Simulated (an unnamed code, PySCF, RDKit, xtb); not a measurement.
# CH2AlCuN+: a search for the lowest isomer, part 2 of 2

Only the formula CH2AlCuN+ is given (charge +1). Aim: find the structure of lowest free energy at 298.15 K, then its properties.

xtb, the unnamed code and PySCF; isolated molecules.

**10. c148a at CCSD(T)/def2-TZVP**

Input file input.yaml:

```yaml
basis:
  gaussian:
    orbitals: def2-TZVP
crystal:
  periodic: [false, false, false]
  atoms:
    - {symbol: C, position_ang: [0.860478, 0.116397, 1.097219]}
    - {symbol: Al, position_ang: [-0.869995, -0.547951, -1.225536]}
    - {symbol: Cu, position_ang: [-2.196633, -1.056700, -3.009054]}
    - {symbol: N, position_ang: [0.128610, -0.164084, 0.115618]}
    - {symbol: H, position_ang: [0.780749, 1.082813, 1.630873]}
    - {symbol: H, position_ang: [1.623557, -0.588112, 1.479968]}
total_charge: 1
correlation:
  method: ccsd_t
  frozen_orbitals: {C: 1, "N": 1, H: 0, Al: 5, Cu: 5}
```

Run with:

```sh
$ dft run input.yaml --threads 2 --pin off --max-ram 4350MiB --events-out events.jsonl --progress --plain --runs-dir runs
```

Standard output, cut to the lines that bear on the results:

```text
Warning: RAYON_NUM_THREADS=2 ignored (pool sized by the plan → 2); use --threads N
Functional definition: HF
  name "HF"
[...]
1199 factors; integrals over basis functions are off by at most 1.0e-3 eV
[...]
mean field -53720.04203840 eV, -1974.1751321587 hartree, gradient 2.7e-6 eV, S^2 0.000000; 0 other end points of the search recorded, 0 dependent functions left out
12 core orbitals not correlated, not the lowest: weight in the atoms' cores, before any rotation towards them, 1.000 or more for the frozen orbitals, at most 0.000 for the correlated occupied ones
reference -53720.04203840 eV, -1974.1751321587 hartree; 16, 16 occupied and 128, 128 virtual orbitals, 1199 factors
second order -29.28563714 eV of doubles, -0.00000000 eV of singles
cycle   1  -24.85767437 eV  change     4.4e0 eV  update   2.3e-1
[...]
cycle  16  -26.89918230 eV  change    2.0e-5 eV  update   1.4e-5
perturbative correction -0.96958979 eV, -0.0356317674 hartree
Total energy: -53747.91081048 eV, -1975.1992906428 hartree
```

Wall time 16 s (2 threads of Intel Xeon 6975P-C (Granite Rapids), shared host); peak memory 1.3 GiB.

**11. Putting it together**

Energies in kcal/mol from c155a; G adds the thermal terms to the CCSD(T)/def2-TZVP energy.

| label | SMILES | spin | PBE0-D3(BJ)/def2-SVP | HF/def2-TZVP | MP2/def2-TZVP | CCSD(T)/def2-TZVP | G | share at equilibrium | T1 |
| --- | --- | --- | --- | --- | --- | --- | --- | --- | --- |
| c155a | [AlH2][N+]#[C][Cu] | singlet | 0.0 | 0.0 | 0.0 | 0.0 | 0.0 | 100.0 % | 0.023 |
| c148a | C=[N][Al+][Cu] | singlet | 2.1 | 15.9 | 14.2 | 12.0 | 16.9 | < 0.1 % | 0.022 |
| c259a | [CH2][N]([Al])[Cu] ‡ | singlet | 6.0 | 21.1 | 18.8 | 15.0 | 20.3 | < 0.1 % | 0.027 |
| c034a | [Cu][Al]1[CH]=[NH+]1 | singlet | 6.3 | 23.4 | 19.0 | 16.5 | 22.2 | < 0.1 % | 0.022 |

‡ marks the bonded skeleton alone, with all bonds drawn single: no Lewis structure was assigned that passes a check against the bond lengths.

Lowest found: c155a, `[AlH2][N+]#[C][Cu]`, a singlet of point group C2v. Bond lengths: C1–Cu3 1.871 Å, C1–N4 1.163 Å, Al2–N4 1.901 Å, Al2–H5 1.563 Å, Al2–H6 1.563 Å. Angles: Cu3–C1–N4 180.0°, C1–N4–Al2 180.0°, N4–Al2–H5 111.0°, N4–Al2–H6 111.0°, H5–Al2–H6 138.1°.

```xyz
6

C    -0.9444    1.0313   -0.2970
Al    0.9664   -1.2924    0.2837
Cu   -2.1114    2.4506   -0.6516
N    -0.2193    0.1494   -0.0765
H     2.4557   -0.8281    0.1897
H     0.1743   -2.6045    0.5894
```

**12. Density, orbitals and dipole (PBE0/def2-TZVPD)**

Input file input.yaml:

```yaml
crystal:
  periodic: [false, false, false]
  atoms:
    - {symbol: C, position_ang: [-0.944431, 1.031327, -0.296979]}
    - {symbol: Al, position_ang: [0.966384, -1.292402, 0.283683]}
    - {symbol: Cu, position_ang: [-2.111379, 2.450593, -0.651576]}
    - {symbol: N, position_ang: [-0.219316, 0.149417, -0.076543]}
    - {symbol: H, position_ang: [2.455714, -0.828071, 0.189710]}
    - {symbol: H, position_ang: [0.174287, -2.604512, 0.589444]}
basis:
  gaussian:
    orbitals: def2-TZVPD
total_charge: 1
hamiltonian:
  xc: {name: PBE0}
output: {forces: true, orbitals: {seedname: orbitals}}
```

Run with:

```sh
$ dft run input.yaml --threads 2 --pin off --max-ram 4350MiB --events-out events.jsonl --progress --plain --runs-dir runs
```

Standard output, cut to the lines that bear on the results:

```text
Warning: RAYON_NUM_THREADS=2 ignored (pool sized by the plan → 2); use --threads N
Functional definition: PBE0
  name "PBE0"
[...]
1297 factors; their error is unknown
[...]
mean field -53779.15571878 eV, -1976.3475198443 hartree, gradient 5.6e-5 eV, S^2 0.000000; 0 other end points of the search recorded, 0 dependent functions left out
[...]
reference -53779.15576003 eV, -1976.3475213600 hartree; 28, 28 occupied and 155, 155 virtual orbitals, 1297 factors
Total energy: -53779.15576003 eV, -1976.3475213600 hartree
Atom 0 at    -0.944431     1.031327    -0.296979 Å, force     0.633859    -0.770995     0.192900 eV/Å
Atom 1 at     0.966384    -1.292402     0.283683 Å, force    -0.054766     0.066620    -0.016647 eV/Å
Atom 2 at    -2.111379     2.450593    -0.651576 Å, force    -0.000900     0.001088    -0.000329 eV/Å
Atom 3 at    -0.219316     0.149417    -0.076543 Å, force    -0.555176     0.675287    -0.168949 eV/Å
Atom 4 at     2.455714    -0.828071     0.189710 Å, force    -0.045586    -0.012582     0.002495 eV/Å
Atom 5 at     0.174287    -2.604512     0.589444 Å, force     0.022568     0.040582    -0.009469 eV/Å
Dipole moment:    -0.142766     0.173644    -0.043376 e Å
```

Run time: 2.9 s. Hardware: 2 threads of Intel Xeon 6975P-C (Granite Rapids), shared host.

**13. Frequencies after a tight-binding relaxation (GFN2-xTB)**

Input file start.xyz:

```xyz
6
c155a
C     -0.944431     1.031327    -0.296979
Al     0.966384    -1.292402     0.283683
Cu    -2.111379     2.450593    -0.651576
N     -0.219316     0.149417    -0.076543
H      2.455714    -0.828071     0.189710
H      0.174287    -2.604512     0.589444
```

Run with:

```sh
$ xtb start.xyz --gfn 2 --ohess tight --chrg 1
```

Standard output, cut to the lines that bear on the results:

```text
* xtb version 6.7.1
[...]
          :  # basis functions                  30          :
[...]
          :  # electrons                        24          :
[...]
          :  Hamiltonian                  GFN2-xTB          :
[...]
          :  net charge                          1          :
          :  unpaired electrons                  0          :
[...]
   *** convergence criteria satisfied after 13 iterations ***
[...]
   *** GEOMETRY OPTIMIZATION CONVERGED AFTER 7 ITERATIONS ***
[...]
   *** convergence criteria satisfied after 3 iterations ***
[...]
         ::                     SUMMARY                     ::
         :::::::::::::::::::::::::::::::::::::::::::::::::::::
         :: total energy             -10.584626710117 Eh    ::
         :: gradient norm              0.000061174441 Eh/a0 ::
         :: HOMO-LUMO gap              2.451945253712 eV    ::
         ::.................................................::
         :: SCC energy               -10.704358241663 Eh    ::
         :: -> isotropic ES            0.122193237236 Eh    ::
         :: -> anisotropic ES         -0.007795425848 Eh    ::
         :: -> anisotropic XC         -0.002778310311 Eh    ::
         :: -> dispersion             -0.002722047170 Eh    ::
         :: repulsion energy           0.119731531546 Eh    ::
         :: add. restraining           0.000000000000 Eh    ::
         :: total charge               1.000000000000 e     ::
         :::::::::::::::::::::::::::::::::::::::::::::::::::::
[...]
        12        2.0000           -0.5677443             -15.4491 (HOMO)
        13                         -0.4776357             -12.9971 (LUMO)
[...]
     #   Z          covCN         q      C6AA      α(0)
     1   6 C        1.784     0.047    30.029     8.858
     2  13 Al       2.558     0.500    91.743    19.614
     3  29 Cu       0.865     0.554   142.193    27.261
     4   7 N        1.689     0.006    21.720     6.887
     5   1 H        0.886    -0.053     4.189     3.203
     6   1 H        0.886    -0.053     4.189     3.203
[...]
          | TOTAL ENERGY              -10.584626710095 Eh   |
          | TOTAL ENTHALPY            -10.556211600623 Eh   |
          | TOTAL FREE ENERGY         -10.594238611449 Eh   |
          | GRADIENT NORM               0.000061895917 Eh/α |
[...]
```

**14. Electronic excitations (TD-PBE0/def2-SVPD)**

An in-house driver calls PySCF's response routines at TD-PBE0/def2-SVPD; it has no typed input.

Standard output:

```text
coarse grid: 29040 points
cycle   1  E = -1974.8170249124  dE =  1.079e+00  |g| = 2.869e+00  |ddm| = 4.009e+00
cycle   2  E = -1971.4575579263  dE =  3.359e+00  |g| = 3.663e+00  |ddm| = 5.798e+01
cycle   3  E = -1972.3996440358  dE = -9.421e-01  |g| = 3.404e+00  |ddm| = 5.782e+01
cycle   4  E = -1975.7469750879  dE = -3.347e+00  |g| = 8.196e-01  |ddm| = 2.471e+00
cycle   5  E = -1975.7681861956  dE = -2.121e-02  |g| = 9.463e-01  |ddm| = 1.312e+00
cycle   6  E = -1975.9284122265  dE = -1.602e-01  |g| = 3.405e-02  |ddm| = 9.013e-01
cycle   7  E = -1975.9287468953  dE = -3.347e-04  |g| = 2.070e-02  |ddm| = 1.370e-01
cycle   8  E = -1975.9288116127  dE = -6.472e-05  |g| = 7.885e-03  |ddm| = 2.609e-02
cycle   9  E = -1975.9288245702  dE = -1.296e-05  |g| = 1.091e-03  |ddm| = 1.610e-02
cycle  10  E = -1975.9288248786  dE = -3.084e-07  |g| = 1.654e-04  |ddm| = 2.553e-03
final grid: 57872 points
cycle  11  E = -1975.9288141432  dE =  8.532e-09  |g| = 3.080e-04  |ddm| = 1.007e-03
cycle  12  E = -1975.9288140722  dE =  7.095e-08  |g| = 6.698e-04  |ddm| = 9.267e-04
cycle  13  E = -1975.9288141633  dE = -9.110e-08  |g| = 3.996e-05  |ddm| = 5.936e-04
cycle  14  E = -1975.9288141637  dE = -4.202e-10  |g| = 1.040e-05  |ddm| = 5.479e-05
converged SCF energy = -1975.9288141637

Static polarisability (au): isotropic 51.571, principal 38.854 44.016 71.843

Singlet excitations
state   eV       nm        f      main configurations
  1   4.1165    301.2   0.01824   H-1->L 0.97
  2   4.4314    279.8   0.00000   H-2->L 0.96
  3   4.4315    279.8   0.00001   H-3->L 0.96
  4   4.5040    275.3   0.00253   H-5->L 0.86, H->L 0.11
  5   4.5422    273.0   0.00246   H-4->L 0.97
  6   5.1442    241.0   0.00000   H->L+1 0.97
  7   5.3926    229.9   0.00005   H->L 0.88, H-5->L 0.11
  8   5.4747    226.5   0.03154   H-1->L+1 0.93

Triplet excitations (Tamm-Dancoff, eV): 3.4738 4.0715 4.0716
```

The roots found:

| excited state | energy (eV) | strength |
| --- | --- | --- |
| 1 | 4.117 | 0.0182 |
| 2 | 4.431 | 0.0000 |
| 3 | 4.431 | 0.0000 |
| 4 | 4.504 | 0.0025 |
| 5 | 4.542 | 0.0025 |
| 6 | 5.144 | 0.0000 |
| 7 | 5.393 | 0.0001 |
| 8 | 5.475 | 0.0315 |

**15. NMR shieldings (GIAO PBE0/pcSseg-1)**

An in-house driver calls PySCF's response routines at GIAO PBE0/pcSseg-1; it has no typed input.

Standard output:

```text
coarse grid: 29040 points
cycle   1  E = -1973.1288872055  dE =  2.911e+00  |g| = 5.549e+00  |ddm| = 2.977e+00
cycle   2  E = -1957.2889611405  dE =  1.584e+01  |g| = 1.082e+01  |ddm| = 9.652e+00
cycle   3  E = -1975.4401078541  dE = -1.815e+01  |g| = 2.508e+00  |ddm| = 8.841e+00
cycle   4  E = -1972.2385666205  dE =  3.202e+00  |g| = 3.207e+00  |ddm| = 3.157e+00
cycle   5  E = -1976.0845289103  dE = -3.846e+00  |g| = 3.623e-01  |ddm| = 2.846e+00
cycle   6  E = -1976.0863467124  dE = -1.818e-03  |g| = 3.512e-01  |ddm| = 4.658e-01
cycle   7  E = -1976.1139157882  dE = -2.757e-02  |g| = 4.270e-02  |ddm| = 2.139e-01
cycle   8  E = -1976.1141137091  dE = -1.979e-04  |g| = 1.252e-02  |ddm| = 3.237e-02
cycle   9  E = -1976.1141325632  dE = -1.885e-05  |g| = 1.532e-03  |ddm| = 7.111e-03
cycle  10  E = -1976.1141328452  dE = -2.820e-07  |g| = 1.430e-03  |ddm| = 1.477e-03
final grid: 57872 points
cycle  11  E = -1976.1141502641  dE =  1.264e-06  |g| = 4.169e-03  |ddm| = 2.074e-03
cycle  12  E = -1976.1141406514  dE =  9.613e-06  |g| = 1.161e-02  |ddm| = 5.095e-03
cycle  13  E = -1976.1141517524  dE = -1.110e-05  |g| = 1.692e-04  |ddm| = 3.645e-03
cycle  14  E = -1976.1141517575  dE = -5.078e-09  |g| = 6.711e-05  |ddm| = 8.787e-05
cycle  15  E = -1976.1141517580  dE = -4.770e-10  |g| = 8.900e-06  |ddm| = 3.024e-05
converged SCF energy = -1976.1141517580

GIAO shielding tensors (ppm)
atom      isotropic    diamagn.    paramagn.     s11        s22        s33       span
  0 C       25.454     255.207    -229.753    -91.274    -90.363    257.999    349.273
  1 Al     360.155     792.174    -432.019    153.909    372.795    553.760    399.851
  2 Cu    1696.836    2402.617    -705.781   1337.476   1363.435   2389.597   1052.122
  3 N       27.429     333.040    -305.611   -134.616   -134.404    351.306    485.922
  4 H       26.214      26.562      -0.348     23.350     24.308     30.984      7.633
  5 H       26.214      26.489      -0.275     23.350     24.308     30.984      7.633
```

Isotropic shieldings, averaged over atoms that the bond graph makes equivalent (absolute, not shifts):

| atoms | shielding (ppm) |
| --- | --- |
| C1 | 25.5 |
| Al2 | 360.2 |
| Cu3 | 1696.8 |
| N4 | 27.4 |
| H5, H6 | 26.21 |

**16. One electron fewer at the same geometry (PBE0/def2-TZVPD)**

Input file input.yaml:

```yaml
crystal:
  periodic: [false, false, false]
  atoms:
    - {symbol: C, position_ang: [-0.944431, 1.031327, -0.296979]}
    - {symbol: Al, position_ang: [0.966384, -1.292402, 0.283683]}
    - {symbol: Cu, position_ang: [-2.111379, 2.450593, -0.651576]}
    - {symbol: "N", position_ang: [-0.219316, 0.149417, -0.076543]}
    - {symbol: H, position_ang: [2.455714, -0.828071, 0.189710]}
    - {symbol: H, position_ang: [0.174287, -2.604512, 0.589444]}
basis:
  gaussian:
    orbitals: def2-TZVPD
hamiltonian:
  xc: pbe0
total_charge: 2
magnetization:
  spin_polarized: true
  initial_magnetization: 1
```

Run with:

```sh
$ dft run input.yaml --threads 2 --pin off --max-ram 4350MiB --events-out events.jsonl --progress --plain --runs-dir runs
```

Standard output:

```text
Warning: RAYON_NUM_THREADS=2 ignored (pool sized by the plan → 2); use --threads N
Functional definition: PBE0
  name "PBE0"
  parameter a = 0.25
  parameter kappa = 0.804
  parameter beta = 0.06672455060314922
  exchange = (1 - a)*pbe_x(kappa = kappa, mu = beta*pi^2/3) + a*exact_x
  correlation = pbe_c(beta = beta)
1297 factors; their error is unknown
mean field evaluation 1: about -53701.2755 eV, gradient 1.6e2 eV
mean field evaluation 2: about -51783.9381 eV, gradient 4.9e2 eV
mean field evaluation 4: about -53758.2825 eV, gradient 3.7e1 eV
mean field evaluation 8: about -53759.8119 eV, gradient 3.8e1 eV
mean field evaluation 16: about -53763.8388 eV, gradient 8.0e0 eV
mean field evaluation 32: about -53762.7979 eV, gradient 1.9e1 eV
mean field -53764.06167089 eV, -1975.7928238152 hartree, gradient 1.7e-5 eV, S^2 0.763991; 6 other end points of the search recorded, 0 dependent functions left out
reference -53764.06171469 eV, -1975.7928254250 hartree; 28, 27 occupied and 155, 156 virtual orbitals, 1297 factors
Total energy: -53764.06171469 eV, -1975.7928254250 hartree
```

Run time: 11 s. Hardware: 2 threads of Intel Xeon 6975P-C (Granite Rapids), shared host; peak memory 0.61 GiB.

Difference from the parent: 15.09 eV.

**17. One electron more at the same geometry (PBE0/def2-TZVPD)**

Input file input.yaml:

```yaml
crystal:
  periodic: [false, false, false]
  atoms:
    - {symbol: C, position_ang: [-0.944431, 1.031327, -0.296979]}
    - {symbol: Al, position_ang: [0.966384, -1.292402, 0.283683]}
    - {symbol: Cu, position_ang: [-2.111379, 2.450593, -0.651576]}
    - {symbol: N, position_ang: [-0.219316, 0.149417, -0.076543]}
    - {symbol: H, position_ang: [2.455714, -0.828071, 0.189710]}
    - {symbol: H, position_ang: [0.174287, -2.604512, 0.589444]}
basis:
  gaussian: {orbitals: def2-TZVPD}
total_charge: 0
magnetization: {spin_polarized: true, initial_magnetization: 1}
hamiltonian: {xc: {name: PBE0}}
scf: {lower_state_search: off}
```

Run with:

```sh
$ dft run input.yaml --threads 2 --pin off --max-ram 4350MiB --events-out events.jsonl --progress --plain --runs-dir runs
```

Standard output, cut to the lines that bear on the results:

```text
Warning: RAYON_NUM_THREADS=2 ignored (pool sized by the plan → 2); use --threads N
Functional definition: PBE0
  name "PBE0"
[...]
1297 factors; their error is unknown
[...]
mean field -53784.48511537 eV, -1976.5433715565 hartree, gradient 2.9e-6 eV, S^2 0.753444; 0 other end points of the search recorded, 0 dependent functions left out
reference -53784.48515523 eV, -1976.5433730212 hartree; 29, 28 occupied and 154, 155 virtual orbitals, 1297 factors
Total energy: -53784.48515523 eV, -1976.5433730212 hartree
Checks for a lower state left out: stability, starts, cluster_reference, orbital_swaps, neighbouring_geometries, increment
```

Run time: 4.8 s. Hardware: 2 threads of Intel Xeon 6975P-C (Granite Rapids), shared host; peak memory 0.59 GiB.

Parent less the species with the added electron: 5.33 eV.

**18. The triplet at the same geometry (PBE0/def2-TZVPD)**

Input file input.yaml:

```yaml
crystal:
  periodic: [false, false, false]
  atoms:
    - {symbol: C, position_ang: [-0.944431, 1.031327, -0.296979]}
    - {symbol: Al, position_ang: [0.966384, -1.292402, 0.283683]}
    - {symbol: Cu, position_ang: [-2.111379, 2.450593, -0.651576]}
    - {symbol: "N", position_ang: [-0.219316, 0.149417, -0.076543]}
    - {symbol: H, position_ang: [2.455714, -0.828071, 0.189710]}
    - {symbol: H, position_ang: [0.174287, -2.604512, 0.589444]}
basis:
  gaussian: {orbitals: def2-TZVPD}
total_charge: 1
magnetization: {spin_polarized: true, initial_magnetization: 2}
hamiltonian: {xc: {name: PBE0}}
```

Run with:

```sh
$ dft run input.yaml --threads 2 --pin off --max-ram 4350MiB --events-out events.jsonl --progress --plain --runs-dir runs
```

Standard output:

```text
Warning: RAYON_NUM_THREADS=2 ignored (pool sized by the plan → 2); use --threads N
Functional definition: PBE0
  name "PBE0"
  parameter a = 0.25
  parameter kappa = 0.804
  parameter beta = 0.06672455060314922
  exchange = (1 - a)*pbe_x(kappa = kappa, mu = beta*pi^2/3) + a*exact_x
  correlation = pbe_c(beta = beta)
1297 factors; their error is unknown
mean field evaluation 1: about -53743.3012 eV, gradient 1.1e2 eV
mean field evaluation 2: about -52266.5590 eV, gradient 4.3e2 eV
mean field evaluation 4: about -53761.2901 eV, gradient 5.8e1 eV
mean field evaluation 8: about -53775.4075 eV, gradient 1.0e1 eV
mean field evaluation 16: about -53775.7403 eV, gradient 6.7e-3 eV
mean field evaluation 32: about -53775.7403 eV, gradient 2.0e-5 eV
mean field -53775.74025585 eV, -1976.2220038965 hartree, gradient 2.0e-5 eV, S^2 2.002923; 6 other end points of the search recorded, 0 dependent functions left out
reference -53775.74030052 eV, -1976.2220055381 hartree; 29, 27 occupied and 154, 156 virtual orbitals, 1297 factors
Total energy: -53775.74030052 eV, -1976.2220055381 hartree
```

Wall time 14 s (2 threads of Intel Xeon 6975P-C (Granite Rapids), shared host); peak memory 0.85 GiB.

It lies 3.42 eV above the singlet.

**19. Stability of the closed-shell solution (PBE0/def2-SVP)**

Input file run.py:

```python
# [AlH2][N+]#[C][Cu]
from pyscf import gto, dft

system = gto.M(
    atom=[
    ('C', (-0.944431, 1.031327, -0.296979)),
    ('Al', (0.966384, -1.292402, 0.283683)),
    ('Cu', (-2.111379, 2.450593, -0.651576)),
    ('N', (-0.219316, 0.149417, -0.076543)),
    ('H', (2.455714, -0.828071, 0.189710)),
    ('H', (0.174287, -2.604512, 0.589444)),
],
    charge=1,
    basis='def2-svp',
    spin=0,
    verbose=3,
    max_memory=3100,
)

myscf = dft.RKS(system)
myscf.xc = 'pbe0'
myscf = myscf.density_fit(auxbasis='def2-universal-jkfit')
myscf.grids.level = 3
myscf.max_cycle = 100
myscf.kernel()
if not myscf.converged:
    myscf = myscf.newton().run(myscf.mo_coeff, myscf.mo_occ)

etot = myscf.e_tot
print(f'total energy: {etot:.8f} hartree')
mo_i, mo_e, stable_i, stable_e = myscf.stability(internal=True, external=True, return_status=True)
print('stable: internal', stable_i, 'external', stable_e)
```

Run with:

```sh
$ OMP_NUM_THREADS=2 python run.py
```

Standard output:

```text
converged SCF energy = -1975.91817006418
total energy: -1975.91817006 hartree
<class 'pyscf.df.df_jk.DFRKS'> wavefunction is stable in the internal stability analysis
<class 'pyscf.df.df_jk.DFRKS'> wavefunction is stable in the real -> complex stability analysis
<class 'pyscf.df.df_jk.DFRKS'> wavefunction is stable in the RHF/RKS -> UHF/UKS stability analysis
stable: internal True external True
```

**20. Outcome**

What follows sums up all 2 parts.

| quantity | value |
| --- | --- |
| lowest structure found | [AlH2][N+]#[C][Cu], singlet, C2v |
| next finalist | C=[N][Al+][Cu], singlet, 16.9 kcal/mol higher in G |
| share at equilibrium, among the finalists | 100.0 % |
| funnel | 86 starts, 47 minima at GFN2-xTB, 10 screening runs, 6 relaxed, 4 ranked |
| harmonic wavenumbers, lowest and highest (PBE0-D3(BJ)/def2-SVP) | 96 and 2329 cm⁻¹ |
| rotational constants, same geometry | 3.926, 0.03243, 0.03216 cm⁻¹ |
| HOMO energy (PBE0/def2-TZVPD) | -12.94 eV |
| LUMO energy (PBE0/def2-TZVPD) | -7.13 eV |
| HOMO–LUMO gap (PBE0/def2-TZVPD) | 5.81 eV |
| lowest excitation (TD-PBE0/def2-SVPD) | 4.12 eV (f = 0.018) |
| lowest triplet excitation, same level, Tamm-Dancoff | 3.47 eV |
| vertical ionisation energy | 15.09 eV |
| vertical recombination energy (electron added) | 5.33 eV |
| vertical triplet less singlet | +3.42 eV |

**Reading.** The lowest structure found is `[AlH2][N+]#[C][Cu]`. The margin of 16.9 kcal/mol over the next finalist is beyond the usual error of the last level; it says nothing of structures that weren't ranked. PBE0-D3(BJ)/def2-SVP, HF/def2-TZVP and MP2/def2-TZVP already put its bonding pattern lowest among the structures in one piece. A large T1 diagnostic among the finalists warns that one reference determinant may not suffice. It concerns: the winner; the finalist C=[N][Al+][Cu] (singlet); the finalist [CH2][N]([Al])[Cu] ‡ (singlet); the finalist [Cu][Al]1[CH]=[NH+]1 (singlet). The search is not exhaustive (a finite list of starts, one conformer a finalist), so a lower isomer can't be ruled out. Patterns outside the rules of the enumeration were met only by chance.

‡ marks the bonded skeleton alone, with all bonds drawn single: no Lewis structure was assigned that passes a check against the bond lengths.
